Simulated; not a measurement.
**Molecular dynamics of Ba2Ag3Sn2S8**

Input:

```yaml
accuracy: low
crystal:
  lattice:
    - [6.847338, 0.0, 0.0]
    - [0.0, 7.240087, 0.0]
    - [0.0, 0.0, 8.245869]
  atoms:
    - { symbol: Ba, position: [-0.00120766, -0.01279083, 0.00022096] }
    - { symbol: Ag, position: [0.50308509, 0.00423921, 0.30062675] }
    - { symbol: Sn, position: [0.01788364, -0.01325107, 0.47681103] }
    - { symbol: S, position: [0.23539763, 0.83926464, 0.67666709] }
    - { symbol: S, position: [0.25381184, 0.66399082, 0.1693543] }
    - { symbol: S, position: [0.22740986, 0.19156421, 0.35027492] }
    - { symbol: S, position: [0.28170837, 0.29131093, 0.84909294] }
    - { symbol: Ba, position: [0.50933524, 0.53629503, 0.48476957] }
    - { symbol: Ag, position: [-0.01767203, 0.47918695, 0.82884205] }
    - { symbol: Ag, position: [0.51002382, 0.01755991, 0.67938257] }
    - { symbol: Sn, position: [0.47881091, 0.48985337, 0.02971968] }
    - { symbol: S, position: [0.69478897, 0.29969612, 0.1938334] }
    - { symbol: S, position: [0.80663282, 0.19143241, 0.63898236] }
    - { symbol: S, position: [0.69115865, 0.68720751, 0.85458012] }
    - { symbol: S, position: [0.80187009, 0.81817265, 0.3261174] }
basis:
  ecutwfc: 420.0
kpoints:
  mp_grid: { grid: [1, 1, 1] }
hamiltonian:
  xc: pbe
  dispersion: d3bj
scf:
  occupations: { method: fermi_dirac, width: 0.05 }
  lower_state_search: "off"
md:
  timestep: 2
  n_steps: 400
  ensemble: nvt_langevin
  temperature: 1120.0
  initial_velocities: maxwell_boltzmann
  seed: 171664
  friction: 0.02
```

Run as:

```bash
$ dft run input.yaml --threads 1 --pin off --max-ram 3072MiB --backend cpu --events-out ev --progress --plain --runs-dir out
```

It goes on from the last frame of an earlier run, with new velocities.

Output, in part (step lines):

```
md step     0: t =     0.00 fs  T =  1045.3 K  F+E_penalty+E_count = -53950.92890735 eV  E_kin = 2.026797 eV  (17 SCF iters)
md step     1: t =     2.00 fs  T =  1053.6 K  F+E_penalty+E_count = -53950.90504330 eV  E_kin = 2.042868 eV  (11 SCF iters)
md step     2: t =     4.00 fs  T =   857.3 K  F+E_penalty+E_count = -53950.87663776 eV  E_kin = 1.662268 eV  (12 SCF iters)
md step     3: t =     6.00 fs  T =   872.8 K  F+E_penalty+E_count = -53950.84629317 eV  E_kin = 1.692358 eV  (12 SCF iters)
md step     4: t =     8.00 fs  T =  1081.4 K  F+E_penalty+E_count = -53950.81058662 eV  E_kin = 2.096738 eV  (13 SCF iters)
md step     5: t =    10.00 fs  T =   979.2 K  F+E_penalty+E_count = -53950.78381550 eV  E_kin = 1.898633 eV  (8 SCF iters)
md step     6: t =    12.00 fs  T =   886.3 K  F+E_penalty+E_count = -53950.77216625 eV  E_kin = 1.718382 eV  (10 SCF iters)
md step     7: t =    14.00 fs  T =   903.8 K  F+E_penalty+E_count = -53950.76055713 eV  E_kin = 1.752339 eV  (9 SCF iters)
[... lines left out ...]
md step   400: t =   800.00 fs  T =   907.7 K  F+E_penalty+E_count = -53949.18655153 eV  E_kin = 1.759928 eV  (14 SCF iters)
```

The steps, from the saved trajectory:

| time (fs) | T (K) | potential energy less start (eV) |
| --- | --- | --- |
| 0.0 | 1045 | 0.000 |
| 26.0 | 894 | 0.211 |
| 52.0 | 1082 | 0.310 |
| 78.0 | 1264 | 0.843 |
| 104.0 | 1187 | 1.086 |
| 130.0 | 1091 | 1.617 |
| 156.0 | 1204 | 1.185 |
| 182.0 | 899 | 1.213 |
| 208.0 | 1130 | 1.168 |
| 234.0 | 1165 | 1.629 |
| 260.0 | 1705 | 1.023 |
| 286.0 | 1544 | 1.180 |
| 312.0 | 1614 | 1.072 |
| 338.0 | 1668 | 1.512 |
| 364.0 | 1080 | 2.207 |
| 390.0 | 1423 | 1.371 |
| 416.0 | 1274 | 1.622 |
| 442.0 | 787 | 2.392 |
| 468.0 | 1357 | 2.052 |
| 494.0 | 1317 | 1.771 |
| 520.0 | 1049 | 1.373 |
| 546.0 | 909 | 1.091 |
| 572.0 | 945 | 1.330 |
| 598.0 | 1126 | 1.651 |
| 624.0 | 1275 | 1.378 |
| 650.0 | 1226 | 2.018 |
| 676.0 | 1366 | 1.374 |
| 702.0 | 815 | 1.340 |
| 728.0 | 983 | 1.880 |
| 754.0 | 1348 | 1.412 |
| 780.0 | 1269 | 1.570 |

The run went to its last step. A run of 0.8 ps of so small a system gives no equilibrium averages. Limits of this set-up: coarse k mesh, odd electron count without spin, low accuracy level.

Mean squared displacements from the first frame to the last, about the centre of mass: Ba 0.07 Å², Ag 0.41 Å², Sn 0.17 Å², S 0.41 Å².

Last frame:

```xyz
15
Lattice="6.8473 0.0000 0.0000 0.0000 7.2401 0.0000 0.0000 0.0000 8.2459" Properties=species:S:1:pos:R:3
Ba -0.305 0.014 -0.201
Ag 3.667 0.280 2.039
Sn 0.167 0.440 3.854
S 1.169 6.007 5.056
S 2.413 5.938 0.807
S 1.396 1.611 2.475
S 2.100 2.433 6.777
Ba 3.363 4.074 3.660
Ag 0.177 3.844 7.207
Ag 3.109 -0.333 5.707
Sn 3.603 3.914 -0.249
S 5.038 2.518 1.259
S 5.079 1.232 5.276
S 5.204 4.583 6.349
S 5.605 6.181 2.578
```

The run took 29 min on 1 thread of Arm Neoverse V1, on a shared host, peak memory 0.55 GiB.
